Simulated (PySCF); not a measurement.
# F3HSn (SnHF3): SOS-MP2/LANL08 (core potential, Cartesian functions, max memory mb 1860)

Aim: a single-point energy of F3HSn (SnHF3). 

The results are computed with PySCF 2.14.0.

### 1 The structure to begin with

The species is F3HSn (5 atoms), typed as a singlet with charge 0. As SMILES, `[H][Sn]([F])([F])[F]`. The shape comes from GFN2-xTB, which is rough for such elements, and wasn't checked as a minimum.

Bond lengths: Sn1–F3 1.913 Å, Sn1–F4 1.913 Å, Sn1–F5 1.913 Å, Sn1–H2 1.672 Å. Angles: F3–Sn1–F4 103.0°, F3–Sn1–F5 102.8°, F4–Sn1–F5 102.9°, H2–Sn1–F3 115.5°, H2–Sn1–F4 115.3°, H2–Sn1–F5 115.5°.

### 2 The energy at SOS-MP2/LANL08 (core potential, Cartesian functions, max memory mb 1860)

Contents of mol.sdf:

```

     RDKit          3D

  5  4  0  0  0  0  0  0  0  0999 V2000
    0.0012   -0.0019    0.1585 Sn  0  0  0  0  0  4  0  0  0  0  0  0
    0.0111   -0.0169    1.8305 H   0  0  0  0  0  0  0  0  0  0  0  0
    1.7233    0.0097   -0.6742 F   0  0  0  0  0  0  0  0  0  0  0  0
   -0.8723    1.5010   -0.6413 F   0  0  0  0  0  0  0  0  0  0  0  0
   -0.8632   -1.4919   -0.6735 F   0  0  0  0  0  0  0  0  0  0  0  0
  2  1  1  0
  3  1  1  0
  4  1  1  0
  5  1  1  0
M  END
$$$$
```

Contents of calc.py:

```python
from pyscf import gto, scf, mp
from rdkit import Chem

rd = Chem.MolFromMolFile('mol.sdf', removeHs=False, sanitize=False)
xyz = rd.GetConformer().GetPositions()
geom = [(a.GetSymbol(), tuple(x)) for a, x in zip(rd.GetAtoms(), xyz)]
for s, x in geom:
    print('%-2s %12.6f %12.6f %12.6f' % (s, *x))

mol = gto.M(
    atom=geom,
    max_memory=1860,
    symmetry=True,
    spin=0,
    verbose=3,
    cart=True,
    basis={'default': 'lanl08', 'H': '6-311g**', 'F': '6-311g**'},
    ecp={'Sn': 'lanl08'},
)

mf = scf.RHF(mol)
mf.damp = 0.4
mf.diis_start_cycle = 5
mf = mf.newton()
mf.kernel()

pt = mp.MP2(mf, frozen=3).run()
energy = mf.e_tot + 1.3 * pt.e_corr_os
print('E(%s) = %.9f' % ('SOS-MP2', energy))
```

Launch:

```sh
$ OMP_NUM_THREADS=1 python calc.py
```

Output:

```text
Sn     0.001200    -0.001900     0.158500
H      0.011100    -0.016900     1.830500
F      1.723300     0.009700    -0.674200
F     -0.872300     1.501000    -0.641300
F     -0.863200    -1.491900    -0.673500
converged SCF energy = -302.313676269312
E(RMP2) = -303.026739736713  E_corr = -0.713063467400445
E(SCS-RMP2) = -303.005020528982  E_corr = -0.691344259670216
E(SOS-MP2) = -302.994160925
```

Run time: 1.6 s. Hardware: 1 thread of Arm Neoverse V2, shared host; peak memory 0.2 GiB.

### 3 What came out

At SOS-MP2/LANL08 (core potential, Cartesian functions, max memory mb 1860), 3 core orbitals frozen:

```
                                   quantity          value
                               total energy  -302.99416 Eh
       dipole moment (Hartree–Fock density)         4.89 D
        HOMO energy (Hartree–Fock orbitals)      -15.53 eV
        LUMO energy (Hartree–Fock orbitals)        1.45 eV
      HOMO–LUMO gap (Hartree–Fock orbitals)       16.97 eV
correlation energy (3 core orbitals frozen)     -680.5 mEh
```

Mulliken charges of the mean-field density run from -0.68 on F4 to +2.25 on Sn1.
